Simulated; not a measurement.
# HfO2: response to strain

Aim: deform HfO2 (zz strain of -2 %) and compute stress, forces and field gradients with LAPW, PAW and all-electron datasets made for the crystal.

Method: DFT LDA, scalar-relativistic.

### 1 Starting point

The structure is cubic, space group Fm-3m (No. 225). The conventional cell has a = 5.115 Å, b = 5.115 Å, c = 5.115 Å, α = 90.00°, β = 90.00°, γ = 90.00°. Hf (site symmetry m-3m) has 8 O at 2.21 Å as nearest neighbours. O (site symmetry -43m) has 4 Hf at 2.21 Å as nearest neighbours.

Structure file:

```cif
data_structure
_symmetry_space_group_name_H-M 'Fm-3m'
_symmetry_Int_Tables_number 225
_cell_length_a 5.1150
_cell_length_b 5.1150
_cell_length_c 5.1150
_cell_angle_alpha 90.000
_cell_angle_beta 90.000
_cell_angle_gamma 90.000
_cell_volume 133.82
loop_
_atom_site_label
_atom_site_type_symbol
_atom_site_symmetry_multiplicity
_atom_site_Wyckoff_symbol
_atom_site_fract_x
_atom_site_fract_y
_atom_site_fract_z
_atom_site_occupancy
Hf1 Hf 4 a 0.00000 0.00000 0.00000 1
O1 O 8 c 0.25000 0.75000 0.75000 1
```

The file gives the conventional cell by its symmetry; the runs use the cell typed in the input.

Atoms are numbered in the order of the input: Hf1, O2, O3.

### 2 After the deformation

Space group Fm-3m before, I4/mmm after.

### 3 All-electron LAPW

The input, input.yaml:

```yaml
crystal:
  lattice:
    - [0.0, 2.5575, 2.50635]
    - [2.5575, 0.0, 2.50635]
    - [2.5575, 2.5575, 0.0]
  atoms:
    - { symbol: Hf, position: [0.0, 0.0, 0.0] }
    - { symbol: O, position: [0.25, 0.25, 0.25] }
    - { symbol: O, position: [0.75, 0.75, 0.75] }
kpoints:
  mp_grid: { grid: [9, 9, 9] }
  band_path:
    path:
      - [0.0, 0.0, 0.0]
      - [0.0, 0.5, 0.5]
      - [0.25, 0.75, 0.5]
      - [0.0, 0.5, 0.0]
      - [0.0, 0.0, 0.0]
      - [0.5, 0.5, 0.0]
      - [0.3801541025, 0.6198458975, 0.0]
      - [-0.3801541025, 0.3801541025, 0.0]
      - [0.0, 0.0, 0.0]
    npoints: 5
scf:
  occupations: { method: fermi_dirac, width: 0.01 }
hamiltonian:
  xc: lda
  pseudopotentials: { kind: all_electron, lapw: { basis_error: 0.001 } }
output:
  forces: true
  stress: true
  eigenvalues: true
```

Started as:

```console
$ dft run input.yaml --threads 1 --pin off --max-ram 6144MiB --backend cpu --events-out ev --progress --plain --runs-dir out
```

What it wrote, cut to the lines that bear on the results:

```text
LAPW: plane waves up to 9.943 Å⁻¹, error target 1.0e-3 eV per atom; small_component_spin mean_spin; O in spheres of 0.945 Å, 8 of its electrons in bands, Dirac shells []; Hf in spheres of 1.256 Å, 42 of its electrons in bands, Dirac shells []
[...]
Pseudopotentials: kind: all_electron
Pseudopotential: Hf, LAPW, valence charge 42, Koelling and Harmon's equation, gaussian nucleus
Pseudopotential: O, LAPW, valence charge 8, Koelling and Harmon's equation, gaussian nucleus
Functional definition: SPW92
[...]
Crystal: 3 atoms, lattice volume = 32.787 Å³
Basis set: ecut = 376.70023067012914 eV, 535 PW (Γ), exchange–correlation at level 2
Bands: 35, of which v1, the nominal top of the filled ones, is band 29 counted from 1 (28 counted from 0)
Symmetry: 16 space group operations
Space group: I4/mmm (ITA 139), of the structure as read, at distance tolerance 3.2e-5 Å
k-points: 75 of 729
[...]
SCF iter   1: F=—  HF=-414088.111686 eV  |F-HF|=—  |Δ(HF+E_count)|=         —  Δρ=1.40e-1  dr2=7.38e0  ethr=1.27e-2  ⟨swp⟩=2.0  Hψ=16330  notcnv=0
[...]
the basis was enlarged: its passes take 254.8 KiB over the memory plan, 1 of 1 planned eigensolver slots
[...]
SCF iter  10: F=-414083.963286 eV  HF=-414083.963286 eV  |F-HF|=8.44e-9  |Δ(HF+E_count)|=   8.81e-8  Δρ=3.78e-6  dr2=6.10e-9  ethr=3.40e-10  ⟨swp⟩=2.0  Hψ=7875  notcnv=0
[...]
NSCF: frozen V_eff on 41 k-points
SCF converged after 10 iterations
Free energy (F): -414083.963286 eV
[...]
E sigma→0 (E₀):  -414083.963286 eV
Fermi energy:    17.617201 eV
[...]
--- Forces (eV/Å), atoms counted from 1 ---
  atom   1  Hf    -0.00000000     0.00000000     0.00000000
  atom   2  O      0.00000000     0.00000000     0.00000000
  atom   3  O      0.00000000     0.00000000     0.00000000
[...]
--- Stress (GPa, compression-positive) ---
      -15.070912       0.000000       0.000000
        0.000000     -15.070912      -0.000000
        0.000000      -0.000000      -5.827692
  P = ⅓ Tr σ = -11.9898 GPa (-119.898 kbar)
--- Band table (eV; the first three rows and the last of 75) ---
[...]
```

Wall time 35 s (1 thread of Arm Neoverse V2, shared host); peak memory 0.52 GiB.

Read from it: pressure -11.99 GPa; gap 3.39 eV.

### 4 Frozen-core PAW

The input, input.yaml:

```yaml
crystal:
  lattice:
    - [0.0, 2.5575, 2.50635]
    - [2.5575, 0.0, 2.50635]
    - [2.5575, 2.5575, 0.0]
  atoms:
    - { symbol: Hf, position: [0.0, 0.0, 0.0] }
    - { symbol: O, position: [0.25, 0.25, 0.25] }
    - { symbol: O, position: [0.75, 0.75, 0.75] }
kpoints:
  mp_grid: { grid: [9, 9, 9] }
scf:
  occupations: { method: fermi_dirac, width: 0.01 }
hamiltonian:
  xc: lda
  pseudopotentials: { kind: paw }
output:
  forces: true
  stress: true
  eigenvalues: true
  efg: { contact_densities: true }
```

Started as:

```console
$ dft run input.yaml --threads 1 --pin off --max-ram 6144MiB --backend cpu --events-out ev --progress --plain --runs-dir out
```

What it wrote, cut to the lines that bear on the results:

```text
Hf: output.efg is read without spin–orbit coupling, which moves field gradients at and beside such atoms by some per cent and up to a factor of two; PAW files take it under magnetization.noncollinear and magnetization.spin_orbit
[...]
Pseudopotentials: kind: paw
Pseudopotential: Hf, paw, valence charge 26, recommended cutoff 420 eV (normal)
Pseudopotential: O, paw, valence charge 6, recommended cutoff 420 eV (normal)
[... 1 set-up line as earlier in the session ...]
[...]
Crystal: 3 atoms, lattice volume = 32.787 Å³
Basis set: ecut = 420 eV, 629 PW (Γ)
Bands: 23, of which v1, the nominal top of the filled ones, is band 19 counted from 1 (18 counted from 0)
[... 2 set-up lines as earlier in the session ...]
k-points: 75 of 729
[...]
  atom   2  O      0.00000000     0.00000000     0.00000000
  atom   3  O     -0.00000000     0.00000000     0.00000000
[...]
--- Stress (GPa, compression-positive) ---
      -15.167132       0.000000       0.000000
        0.000000     -15.167132       0.000000
        0.000000       0.000000      -5.937754
  P = ⅓ Tr σ = -12.0907 GPa (-120.907 kbar)
--- PAW observables at the nuclei: V_zz in 10²¹ V/m², potentials from the cell's mean, atoms counted from 1 ---
  atom   1  Hf V_zz =    +2.403916   η = 0.0000   by run symmetry: allowed
            electrostatic potential = -14180.673008 V   contact ρ = 7500156.600952 e/Å³
  atom   2  O  V_zz =    -0.710763   η = 0.0000   by run symmetry: allowed
            electrostatic potential = -631.192616 V   contact ρ = 2124.120975 e/Å³
  atom   3  O  V_zz =    -0.710763   η = 0.0000   by run symmetry: allowed
            electrostatic potential = -631.192616 V   contact ρ = 2124.120975 e/Å³
--- Band table (eV; the first three rows and the last of 75) ---
[... band rows left out ...]
[...]
```

Run time: 4.2 s. Hardware: 1 thread of Arm Neoverse V2, shared host; peak memory 0.4 GiB.

This run gives: pressure -12.09 GPa; gap on the k mesh 3.47 eV (an odd mesh misses the zone boundary); Vzz Hf1 2.40 (η = 0.00), O2 -0.71 (η = 0.00) (10²¹ V/m²).

### 5 All-electron PAW on datasets made for the crystal

input.yaml: that of step 4 with these lines changed.

```diff
@@ -15,3 +15,3 @@
   xc: lda
-  pseudopotentials: { kind: paw }
+  pseudopotentials: { kind: all_electron, datasets: crystal }
 output:
```

Started as:

```console
$ dft run input.yaml --threads 1 --pin off --max-ram 6144MiB --backend cpu --events-out ev --progress --plain --runs-dir out
```

What it wrote:

```text
hamiltonian.pseudopotentials.datasets: crystal makes datasets for this crystal and solves the spheres of its atoms anew in each pass: cutoff 460.0 eV, the density's 1840.0 eV; for an error of 0.50 meV an atom under PBE, 1.5 meV for the cell; an energy difference from a run of another recipe may be off by several times the error for the cell, under r2SCAN by more, where some 0.1 meV an atom stays at smaller errors; O in spheres of 0.926 Å, 6 of its electrons in bands; Hf in spheres of 1.265 Å, 26 of its electrons in bands
Hf: output.efg is read without spin–orbit coupling, which moves field gradients at and beside such atoms by some per cent and up to a factor of two; PAW files take it under magnetization.noncollinear and magnetization.spin_orbit
Engine: dft
[... 1 set-up line as earlier in the session ...]
Pseudopotential: Hf, paw, valence charge 26, recommended cutoff 460 eV (normal), Koelling and Harmon's equation, gaussian nucleus
Pseudopotential: O, paw, valence charge 6, recommended cutoff 460 eV (normal), Koelling and Harmon's equation, gaussian nucleus
[... 1 set-up line as earlier in the session ...]
  exchange = slater_x
  correlation = pw_c
Crystal: 3 atoms, lattice volume = 32.787 Å³
Basis set: ecut = 460 eV, 733 PW (Γ)
Bands: 23, of which v1, the nominal top of the filled ones, is band 19 counted from 1 (18 counted from 0)
[... 2 set-up lines as earlier in the session ...]
k-points: 75 of 729
Non-local potential: Hf, projectors of the file, l = 0: 2, l = 1: 2, l = 2: 1, l = 3: 2
Non-local potential: O, projectors of the file, l = 0: 1, l = 1: 2
PAW form: soft (Blöchl's): semilocal exchange-correlation on the pseudo side does not see the compensation charge
PAW one-centre angular grid: Hf, 590 points (default); XC on its mesh's 1797 points in the sphere
PAW one-centre angular grid: O, 110 points (default); XC on its mesh's 1919 points in the sphere
Initial density: superposition of atomic densities (neutral atoms: chi_scale 0, normalization atom)
Initial wavefunctions: pseudopotential atomic-orbital guess
Functional: x = slater, c = lda
iter 1 solved again at ethr=3.50e-2 eV; its pass at ethr=1.00e-1 eV (dr2=1.33e1 eV) is discarded
SCF iter   1: F=—  HF=-414087.766874 eV  |F-HF|=—  |Δ(HF+E_count)|=         —  Δρ=1.96e-1  dr2=1.31e1  ethr=3.50e-2  ⟨swp⟩=2.0  Hψ=8238  notcnv=0
preconditioner: auto → none  [insulator: Δε(μ)=6.618 eV  Ē_g=18.481 eV  σ=0.010 eV  W_gap=1.00  n_scr=14 (ndim 8)  ℏωp=38.9 eV  f_vac=0.000  D(μ)=0.00/eV (n_scr^D=0)  ε∞_Penn≈5.4]
SCF iter   2: F=—  HF=-414085.317232 eV  |F-HF|=—  |Δ(HF+E_count)|=    2.45e0  Δρ=1.56e-1  dr2=5.26e0  ethr=3.45e-2  ⟨swp⟩=4.0  Hψ=4641  notcnv=0
iter 3 solved again at ethr=5.21e-4 eV; its pass at ethr=1.39e-2 eV (dr2=1.98e-1 eV) is discarded
SCF iter   3: F=—  HF=-414084.021226 eV  |F-HF|=—  |Δ(HF+E_count)|=    1.30e0  Δρ=2.57e-2  dr2=1.99e-1  ethr=5.21e-4  ⟨swp⟩=2.2  Hψ=7866  notcnv=0
SCF iter   4: F=—  HF=-414083.980357 eV  |F-HF|=—  |Δ(HF+E_count)|=   4.09e-2  Δρ=1.03e-2  dr2=3.56e-2  ethr=5.21e-4  ⟨swp⟩=3.3  Hψ=4395  notcnv=0  defer=1
SCF iter   5: F=—  HF=-414083.964955 eV  |F-HF|=—  |Δ(HF+E_count)|=   1.54e-2  Δρ=3.59e-3  dr2=5.86e-3  ethr=9.36e-5  ⟨swp⟩=3.3  Hψ=5095  notcnv=0  defer=2
SCF iter   6: F=—  HF=-414083.964892 eV  |F-HF|=—  |Δ(HF+E_count)|=   6.31e-5  Δρ=2.37e-3  dr2=2.55e-3  ethr=1.54e-5  ⟨swp⟩=4.0  Hψ=4694  notcnv=0  defer=1
SCF iter   7: F=—  HF=-414083.964193 eV  |F-HF|=—  |Δ(HF+E_count)|=   6.99e-4  Δρ=6.15e-4  dr2=1.79e-4  ethr=6.71e-6  ⟨swp⟩=3.6  Hψ=4906  notcnv=0  defer=3
SCF iter   8: F=—  HF=-414083.964137 eV  |F-HF|=—  |Δ(HF+E_count)|=   5.55e-5  Δρ=3.84e-5  dr2=2.67e-7  ethr=4.71e-7  ⟨swp⟩=3.1  Hψ=3575  notcnv=0  defer=3
SCF iter   9: F=—  HF=-414083.964141 eV  |F-HF|=—  |Δ(HF+E_count)|=   3.11e-6  Δρ=2.68e-5  dr2=2.69e-7  ethr=7.04e-10  ⟨swp⟩=4.7  Hψ=4960  notcnv=0  defer=1
SCF iter  10: F=-414083.964140 eV  HF=-414083.964141 eV  |F-HF|=4.38e-8  |Δ(HF+E_count)|=   6.70e-8  Δρ=8.92e-6  dr2=3.47e-8  ethr=7.04e-10  ⟨swp⟩=3.0  Hψ=3291  notcnv=0  defer=1
SCF 1 converged in 10 iterations: F = -414083.964140 eV  dr2 = 3.47e-8
  Residual-converged pass: ⟨swp⟩=3.9  Hψ=4023  notcnv=0  max |occ|·‖R‖ = 6.4e-6 eV (tolerance 6.5e-6 eV)  dr2=3.37e-8  dr2_onsite=4.19e-8  max |Δocc| = 0.0e0
SCF converged after 10 iterations
Free energy (F): -414083.964140 eV
Harris-Foulkes:  -414083.964140 eV  (|F-HF|=4.38e-8)
Internal energy: -414083.964140 eV  (E = F + TS)
E sigma→0 (E₀):  -414083.964140 eV
Past the cutoff: the bands carry plane waves up to 1.75 times it, of which those up to 1.5 times it add -0.000175 eV an atom, each by itself; the spheres take 0.000109 eV an atom off the energy for waves past 1.75 times it
By the cutoff:   a pressure is off by up to 0.006 GPa (1.2 times the spheres' own share and the shells' term, over an atom's volume, and 0.004 GPa: a bound that held against runs at twice the plane waves)
Past the cutoffs: a stress includes 0.0010 GPa for waves and charges beyond them, in addition to the slope of what the spheres take
In the spheres:  the bands' charges fall short by 6.5e-7 e at most (sound up to 1e-3)
Fermi energy:    17.617221 eV
--- Per-component energies (eV) ---
  The terms above E_closure are by the made datasets' own strengths, without shells solved beside the bands.
--- Forces (eV/Å), atoms counted from 1 ---
  atom   1  Hf     0.00000000     0.00000000     0.00000000
  atom   2  O      0.00000000    -0.00000000     0.00000000
  atom   3  O     -0.00000000     0.00000000     0.00000000
  max |Σ_I F_I| component: 3.47e-18 eV/Å
--- Stress (GPa, compression-positive) ---
      -15.070778       0.000000       0.000000
        0.000000     -15.070778       0.000000
        0.000000      -0.000000      -5.827694
  P = ⅓ Tr σ = -11.9898 GPa (-119.898 kbar)
--- PAW observables at the nuclei: V_zz in 10²¹ V/m², potentials from the cell's mean, atoms counted from 1 ---
  atom   1  Hf V_zz =    +2.386203   η = 0.0000   by run symmetry: allowed
            electrostatic potential = -14174.669547 V   contact ρ = 7496503.798631 e/Å³
  atom   2  O  V_zz =    -0.698354   η = 0.0000   by run symmetry: allowed
            electrostatic potential = -629.157102 V   contact ρ = 2124.640586 e/Å³
  atom   3  O  V_zz =    -0.698354   η = 0.0000   by run symmetry: allowed
            electrostatic potential = -629.157102 V   contact ρ = 2124.640586 e/Å³
--- Band table (eV; the first three rows and the last of 75) ---
  k-point 0: bands = ["-45.2070", "-13.7674", "-13.7554", "-13.7554", "-2.7101", "0.2353", "4.8152", "4.8166", "4.8166", "4.8815", "4.8815", "4.8820", "5.1038", "10.3540", "10.3819", "10.3819", "15.0780", "15.0780", "15.3470", "19.3436"]
  k-point 1: bands = ["-45.2054", "-13.8146", "-13.7681", "-13.7618", "-2.5427", "0.1169", "4.8176", "4.8192", "4.8197", "4.8768", "4.8773", "4.8818", "5.0631", "10.4888", "10.5016", "10.7240", "14.7359", "14.8417", "15.0642", "19.6004"]
  k-point 2: bands = ["-45.2014", "-13.9473", "-13.7825", "-13.7781", "-2.1229", "-0.1478", "4.8235", "4.8248", "4.8292", "4.8667", "4.8676", "4.8821", "4.9851", "10.8047", "10.8149", "11.5704", "13.9665", "14.3829", "14.5392", "20.0578"]
  k-point 74: bands = ["-45.1880", "-14.2032", "-13.9119", "-13.8822", "-0.9742", "-0.4952", "4.8377", "4.8389", "4.8480", "4.8516", "4.8580", "4.8607", "4.8972", "9.3404", "12.1143", "12.2955", "13.9812", "14.1925", "15.8783", "19.5018"]
```

Run time: 15 s. Hardware: 1 thread of Arm Neoverse V2, shared host; peak memory 0.67 GiB.

Result: pressure -11.99 GPa; gap on the k mesh 3.47 eV (an odd mesh misses the zone boundary); Vzz Hf1 2.39 (η = 0.00), O2 -0.70 (η = 0.00) (10²¹ V/m²).

### 6 Stress and forces compared

Stress (GPa, compression positive):

```tsv
method	xx	yy	zz	yz	xz	xy
LAPW	-15.07	-15.07	-5.83	0.00	0.00	0.00
PAW	-15.17	-15.17	-5.94	0.00	0.00	0.00
crystal datasets	-15.07	-15.07	-5.83	0.00	0.00	0.00
```

```
          method  pressure (GPa)  gap on the k mesh (eV)  Vzz Hf1 (10²¹ V/m²)  Vzz O2 (10²¹ V/m²)  SCF cycles, all passes
            LAPW          -11.99                    3.47                    –                   –                      10
             PAW          -12.09                    3.47                 2.40               -0.71                       7
crystal datasets          -11.99                    3.47                 2.39               -0.70                      10
```

### 7 Summary of results

```
                                 quantity                                                 value
                                 pressure  LAPW -11.99, PAW -12.09, crystal datasets -11.99 GPa
largest shear or deviatoric stress (LAPW)                                              6.16 GPa
```

What this shows: The largest part of the stress beyond the pressure is 6.16 GPa in size, in the zz component; the atoms are carried along and not relaxed. No run of the undeformed cell stands beside it, so the pressure holds what the given cell had before the change. PAW: stress within 0.11 GPa of LAPW. Crystal datasets: stress within 0.01 GPa of LAPW. Spin-orbit coupling is left out, though the cell holds Hf; in elements this heavy it can shift bands and gaps by tenths of an eV.

The gaps are Kohn-Sham values of a semilocal functional, not quasiparticle or optical gaps. Such gaps usually fall short of the measured ones.
